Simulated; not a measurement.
# H2O2 (hydrogen peroxide): wB97X/STO-3G

Aim: the electronic atomisation energy of H2O2 (hydrogen peroxide) at wB97X/STO-3G, from 3 runs. 

Program for the calculation: unnamed code.

### Step 1. The molecule

H2O2 has 4 atoms, charge 0, and is taken as a singlet. SMILES: `OO`. The shape is that of a PBE0-D4/def2-TZVP optimisation.

Bond lengths: O1–O2 1.426 Å, O1–H3 0.965 Å, O2–H4 0.965 Å. Angles: O1–O2–H4 101.1°, O2–O1–H3 101.1°.

### Step 2. The energy at wB97X/STO-3G

input.yaml

```yaml
crystal:
  periodic: [false, false, false]
  atoms:
    - {symbol: O, position_ang: [-0.486800, -0.581100, 0.030600]}
    - {symbol: O, position_ang: [0.048300, 0.728400, 0.206900]}
    - {symbol: H, position_ang: [0.186400, -1.117000, 0.467400]}
    - {symbol: H, position_ang: [0.252100, 0.969800, -0.704900]}
basis:
  gaussian: {orbitals: STO-3G}
hamiltonian: {xc: {name: wB97X}}
accuracy: high
```

The run is started by

```bash
dft run input.yaml --threads 1 --pin off --max-ram 2610MiB --events-out events.jsonl --progress --plain --runs-dir runs
```

Log:

```text
Warning: RAYON_NUM_THREADS=1 ignored (pool sized by the plan → 1); use --threads N
Functional definition: wB97X
  name "wB97X"
  parameter omega = 0.3/bohr
  parameter cx = 0.157706
  parameter cx1 = 0.726479
  parameter cx2 = 1.04760
  parameter cx3 = -5.70635
  parameter cx4 = 13.2794
  parameter css1 = -4.33879
  parameter css2 = 18.2308
  parameter css3 = -31.7430
  parameter css4 = 17.2901
  parameter cos1 = 2.37031
  parameter cos2 = -11.3995
  parameter cos3 = 6.58405
  parameter cos4 = -3.78132
  exchange = spin_sum(e_x_unif_sr(omega)*poly(b97_u_x, 1 - cx, cx1, cx2, cx3, cx4)) + cx*exact_x_sr(omega)
      + exact_x_lr(omega)
  correlation = spin_sum(e_c_pw_same_spin*poly(b97_u_same, 1, css1, css2, css3, css4))
      + integral(e_c_pw_opposite_spin*poly(b97_u_opposite, 1, cos1, cos2, cos3, cos4))
188 factors; integrals over basis functions are off by at most 3.5e-8 eV
101 factors; integrals over basis functions are off by at most 4.2e-10 eV
mean field evaluation 1: about -4065.5720 eV, gradient 1.1e1 eV
mean field evaluation 2: about -4066.1427 eV, gradient 2.1e0 eV
mean field evaluation 4: about -4066.1579 eV, gradient 4.8e-2 eV
mean field evaluation 8: about -4066.1488 eV, gradient 8.0e-4 eV
mean field evaluation 16: about -4066.1488 eV, gradient 8.0e-8 eV
mean field -4066.14878110 eV, -149.4282115708 hartree, gradient 8.0e-8 eV, S^2 0.000000; 0 other end points of the search recorded, 0 dependent functions left out
reference -4066.14877989 eV, -149.4282115264 hartree; 9, 9 occupied and 3, 3 virtual orbitals, 188 factors
Total energy: -4066.14877989 eV, -149.4282115264 hartree
```

It took 1.9 s on 1 thread of Arm Neoverse V2, shared host; peak memory 0.17 GiB.

### Step 3. The H atom, same level

in.yaml

```yaml
crystal:
  periodic: [false, false, false]
  atoms:
    - {symbol: H, position_ang: [0.000000, 0.000000, 0.000000]}
basis:
  gaussian:
    orbitals: STO-3G
magnetization:
  spin_polarized: true
  initial_magnetization: 1
hamiltonian:
  xc: {name: wB97X}
accuracy: high
```

Run the same way, it converges to -0.46692 Eh (log not shown).

### Step 4. The O atom

input.yaml

```yaml
crystal:
  periodic: [false, false, false]
  atoms:
    - {symbol: O, position_ang: [0.000000, 0.000000, 0.000000]}
basis:
  gaussian:
    orbitals: STO-3G
magnetization:
  spin_polarized: true
  initial_magnetization: 2
hamiltonian:
  xc: {name: wB97X}
accuracy: high
```

The run is started by

```bash
dft run input.yaml --threads 1 --pin off --max-ram 2610MiB --events-out events.jsonl --progress --plain --runs-dir runs
```

Log (excerpt; [...] marks lines left out):

```text
Warning: RAYON_NUM_THREADS=1 ignored (pool sized by the plan → 1); use --threads N
[... 2 set-up lines as earlier in the session ...]
[...]
      + exact_x_lr(omega)
[...]
      + integral(e_c_pw_opposite_spin*poly(b97_u_opposite, 1, cos1, cos2, cos3, cos4))
15 factors; integrals over basis functions are off by at most 1.1e-9 eV
15 factors; integrals over basis functions are off by at most 3.1e-10 eV
[...]
mean field -2014.62968044 eV, -74.0362751911 hartree, gradient 0.0e0 eV, S^2 2.000000; 0 other end points of the search recorded, 0 dependent functions left out
reference -2014.62968021 eV, -74.0362751826 hartree; 5, 3 occupied and 0, 2 virtual orbitals, 15 factors
Total energy: -2014.62968021 eV, -74.0362751826 hartree
```

Wall time 0.56 s (1 thread of Arm Neoverse V2, shared host); peak memory 0.13 GiB.

### Step 5. What came out

At wB97X/STO-3G:

```
                     quantity          value
       molecule: total energy  -149.42821 Eh
         H atom: total energy    -0.46692 Eh
                 H atom: ⟨S²⟩          0.750
         O atom: total energy   -74.03628 Eh
                 O atom: ⟨S²⟩          2.000
electronic atomisation energy      11.478 eV
```

What this shows: Taking the molecule apart into free atoms costs 11.48 eV (265 kcal/mol), before zero-point energy and without spin-orbit coupling. In a minimal basis such a difference can be off by several eV, whatever the method.
